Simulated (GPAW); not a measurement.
Runs of GPAW 26.7.0 on MoSe. The structure is cubic, space group Pm-3m (No. 221). Conventional cell: a = 3.500 Å, b = 3.500 Å, c = 3.500 Å, α = 90.00°, β = 90.00°, γ = 90.00°. Around Mo (site symmetry m-3m) lie 8 Se at 3.03 Å. Around Se (site symmetry m-3m) lie 8 Mo at 3.03 Å. The cell was built by a generator and needn't be a form met in nature.

```tsv
level	U	gap on the mesh (eV)	pressure (GPa)
LDA+U	Mo d U = 2 eV	none	-31.7
LDA+U	Mo d U = 1 eV	none	-31.9
LDA+U	Mo d U = 5 eV	1.01	-12.5
LDA+U	Mo d U = 6 eV	(b)	-10.3
LDA+U	Mo d U = 8 eV	0.92	(a)
LDA	-	none	-32.0
```

Alike in all rows: task single point; potentials or basis the program's PAW data sets (release 1.2.1) made for this functional, pw; no spin polarisation; cell as given; k mesh 8 × 8 × 8; cutoff (eV) 600; smearing fermi-dirac 0.05 eV.

Q: Fill in the values left out.

A: (a) -6.3; (b) 0.97.

Caveats: the pressure on the cell as given is tens of GPa (some runs); U without spin polarisation on a metal has little footing (some runs).

A k mesh can miss the band edges, and the runs leave out spin-orbit coupling on Mo, Se.

A gap of «none» marks a metal or a gap under the smearing width.

Wall-clock times with 2 atoms in the input: LDA single point, 15 s; LDA+U single point (5 runs), 15 to 24 s each. They ran on one thread of Arm Neoverse V1. This isn't a like-for-like benchmark. The hosts were shared with other jobs, which can slow a run.
